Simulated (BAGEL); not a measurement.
**CSe (SMILES [C][Se]): B3LYP/cc-pVTZ (density fitting with cc-pvqz-jkfit)**

What is the energy change on altering one bond length of CSe at B3LYP/cc-pVTZ (density fitting with cc-pvqz-jkfit)? 

The calculation is run with BAGEL 1.2.2.

1 further run of the same task is left out (set aside as unsound or not needed).

**1. The molecule**

The species is CSe (2 atoms), meant as a singlet with charge 0. SMILES: `[C][Se]`. The coordinates come from a PBE0-D4/def2-TZVP relaxation.

Bond lengths: C1–Se2 1.671 Å.

**2. A single-point energy at B3LYP/cc-pVTZ (density fitting with cc-pvqz-jkfit)**

File calc.json:

```json
{ "bagel": [

{
  "title": "molecule",
  "basis": "cc-pvtz.json",
  "df_basis": "cc-pvqz-jkfit",
  "angstrom": "true",
  "geometry": [
    { "atom": "C", "xyz": [       0.000000,       0.000000,      -0.008520 ] },
    { "atom": "Se", "xyz": [       0.000000,       0.000000,       1.662780 ] }
  ]
},

{ "title": "ks", "xc_func": "b3lyp", "charge": 0 },

{ "title": "print", "file": "orbitals.molden", "orbitals": "true" }

]}
```

The basis set cc-pVTZ is read from a file made from the Basis Set Exchange's data (not shown).

Started as:

```console
$ BAGEL_NUM_THREADS=1 BAGEL calc.json > calc.out
```

What it wrote:

```text
* using 1 threads per process

  ===============================================================
  ===============================================================

  *** Geometry ***

  { "atom" : "C", "xyz" : [      0.000000,      0.000000,     -0.016100 ] },
  { "atom" : "Se", "xyz" : [      0.000000,      0.000000,      3.142199 ] },

  Number of auxiliary basis functions:      324

  Since a DF basis is specified, we compute 2- and 3-index integrals:
    o Being stored without compression. Storage requirement is 0.014 GB

  Number of basis functions:       73
  Number of electrons      :       40

    * METHOD: MOLECULE                             0.10

  *** Kohn-Sham DFT ***

    * Removing 1888 points whose weight is below 1.00e-10
    * Grid points: 27924

  === Nuclear Repulsion ===
    64.5917255889

       - DIIS with orbital gradients will be used.

  === KS iteration (b3lyp / cc-pvtz.json) ===
      0      -2412.08638624          0.09733327           0.08
      1      -2300.18501885          0.50094022           0.06
      2      -2379.17880924          0.12037938           0.06
      3      -2289.12492780          0.44904690           0.06
      4      -2299.32892886          0.41936760           0.06
      5      -2310.86541112          0.46987526           0.06
      6      -2329.68340367          0.64171793           0.06
      7      -2308.97044853          0.48188680           0.06
      8      -2415.34525711          0.12229360           0.06
      9      -2426.71677458          0.20983197           0.06
     10      -2434.95513933          0.12440262           0.06
     11      -2435.92706280          0.10067429           0.06
     12      -2438.44021184          0.06711401           0.06
     13      -2438.79460195          0.05887440           0.06
     14      -2438.92671641          0.04933263           0.06
     15      -2439.43677621          0.03157493           0.06
     16      -2439.59783527          0.01558155           0.06
     17      -2439.63675626          0.00757745           0.06
     18      -2439.64870499          0.00138636           0.06
     19      -2439.64908970          0.00031921           0.06
     20      -2439.64911250          0.00001725           0.06
     21      -2439.64911257          0.00000045           0.06
     22      -2439.64911257          0.00000006           0.06
     23      -2439.64911257          0.00000001           0.06
    * SCF iteration converged.

    * Permanent dipole moment:
           (   -0.000000,     0.000000,    -0.840257) a.u.

    * METHOD: KS                                   1.57

    * METHOD: PRINT                                0.01

  ===============================================================
```

Run time: 1.9 s. Hardware: 1 thread of Arm Neoverse V2, shared host; peak memory 0.14 GiB.

**3. The distorted shape**

File dft.json:

```json
{ "bagel" : [

{
  "title" : "molecule",
  "basis" : "cc-pvtz.json",
  "df_basis" : "cc-pvqz-jkfit",
  "angstrom" : true,
  "geometry" : [
    { "atom" : "C", "xyz" : [       0.000000,       0.000000,      -0.259220 ] },
    { "atom" : "Se", "xyz" : [       0.000000,       0.000000,       1.662780 ] }
  ]
},

{
  "title" : "ks",
  "xc_func" : "b3lyp"
},

{
  "title" : "print",
  "file" : "orbitals.molden",
  "orbitals" : true
}

]}
```

The basis set cc-pVTZ is read from a file made from the Basis Set Exchange's data (not shown).

Started as:

```console
$ BAGEL_NUM_THREADS=1 BAGEL dft.json > dft.out
```

What it wrote:

```text
* using 1 threads per process

  ===============================================================
  ===============================================================

  *** Geometry ***

  { "atom" : "C", "xyz" : [      0.000000,      0.000000,     -0.489855 ] },
  { "atom" : "Se", "xyz" : [      0.000000,      0.000000,      3.142199 ] },

  Number of auxiliary basis functions:      324

  Since a DF basis is specified, we compute 2- and 3-index integrals:
    o Being stored without compression. Storage requirement is 0.014 GB

  Number of basis functions:       73
  Number of electrons      :       40

    * METHOD: MOLECULE                             0.10

  *** Kohn-Sham DFT ***

    * Removing 1705 points whose weight is below 1.00e-10
    * Grid points: 28107

  === Nuclear Repulsion ===
    56.1665717881

       - DIIS with orbital gradients will be used.

  === KS iteration (b3lyp / cc-pvtz.json) ===
      0      -2412.32152091          0.09026279           0.08
      1      -2293.28243812          0.47808643           0.06
      2      -2378.77833441          0.10441421           0.06
      3      -2279.80397415          0.44207951           0.06
      4      -2287.42937065          0.41515867           0.06
      5      -2291.38366185          0.39529099           0.06
      6      -2290.61653096          0.39636650           0.06
      7      -2286.73683836          0.41060807           0.06
      8      -2379.25041805          0.10439631           0.06
      9      -2285.51221001          0.40671971           0.06
     10      -2286.42398315          0.40550808           0.06
     11      -2290.33374422          0.39797556           0.06
     12      -2284.97877159          0.41578144           0.06
     13      -2286.28284867          0.40780207           0.06
     14      -2378.88997518          0.10781255           0.06
     15      -2286.88723928          0.40179534           0.06
     16      -2288.88112602          0.40452620           0.06
     17      -2285.02236950          0.41551098           0.06
     18      -2285.36988450          0.41342997           0.06
     19      -2287.19740409          0.40135997           0.06
     20      -2379.12038251          0.10555720           0.06
     21      -2286.51062978          0.40526126           0.06
     22      -2284.97094685          0.41578977           0.06
     23      -2285.10638581          0.41824811           0.06
     24      -2288.00264162          0.40512427           0.06
     25      -2288.81218831          0.40158481           0.06
     26      -2379.39793092          0.10309441           0.06
     27      -2288.47951519          0.40221727           0.06
     28      -2283.26251789          0.42288366           0.06
     29      -2283.23326861          0.42740404           0.06
     30      -2286.09173277          0.41453416           0.06
     31      -2287.58035988          0.40449813           0.06
     32      -2379.09166244          0.10631342           0.06
     33      -2287.13337244          0.41051251           0.06
     34      -2287.05741749          0.41037234           0.06
     35      -2288.03330952          0.40099832           0.06
     36      -2284.09099378          0.42352145           0.06
     37      -2285.28282913          0.41006058           0.06
     38      -2415.70917968          0.10755122           0.06
     39      -2340.44965293          0.56032644           0.06
     40      -2423.11716417          0.26804972           0.06
     41      -2339.11824002          0.49536627           0.06
     42      -2346.16497020          0.54461425           0.06
     43      -2343.14341966          0.54701592           0.06
     44      -2422.58600094          0.11846779           0.06
     45      -2432.58720752          0.10275779           0.06
     46      -2438.82266481          0.04143901           0.06
     47      -2437.18833741          0.08161306           0.06
     48      -2437.56484280          0.08005328           0.06
     49      -2437.41192113          0.08125609           0.06
     50      -2438.37381033          0.06978296           0.06
     51      -2439.31878925          0.03589309           0.06
     52      -2439.59261559          0.01035662           0.06
     53      -2439.61671417          0.00223482           0.06
     54      -2439.61776628          0.00125857           0.06
     55      -2439.61811091          0.00023131           0.06
     56      -2439.61812325          0.00000581           0.06
     57      -2439.61812326          0.00000210           0.06
     58      -2439.61812326          0.00000076           0.06
     59      -2439.61812326          0.00000003           0.06
     60      -2439.61812326          0.00000003           0.06
     61      -2439.61812326          0.00000000           0.06
    * SCF iteration converged.

    * Permanent dipole moment:
           (   -0.000000,    -0.000000,    -0.490700) a.u.

    * METHOD: KS                                   3.87

    * METHOD: PRINT                                0.01

  ===============================================================
```

Wall time 4.2 s (1 thread of Arm Neoverse V2, shared host); peak memory 0.14 GiB.

**4. Outcome**

Level: B3LYP/cc-pVTZ (density fitting with cc-pvqz-jkfit).

| quantity | value |
| --- | --- |
| first shape: total energy | -2439.64911 Eh |
| first shape: dipole moment | 2.14 D |
| first shape: HOMO energy | -8.27 eV |
| first shape: LUMO energy | -2.69 eV |
| first shape: HOMO–LUMO gap | 5.58 eV |
| distorted shape: total energy | -2439.61812 Eh |
| distorted shape: dipole moment | 1.25 D |
| distorted shape: HOMO energy | -8.31 eV |
| distorted shape: LUMO energy | -3.54 eV |
| distorted shape: HOMO–LUMO gap | 4.77 eV |
| energy change with the C1–Se2 bond stretched from 1.671 to 1.922 Å | 0.843 eV |

With the C1–Se2 bond stretched from 1.671 to 1.922 Å the energy rises by 0.84 eV (19.4 kcal/mol). The first shape isn't relaxed at this level, so the change isn't measured from a minimum.
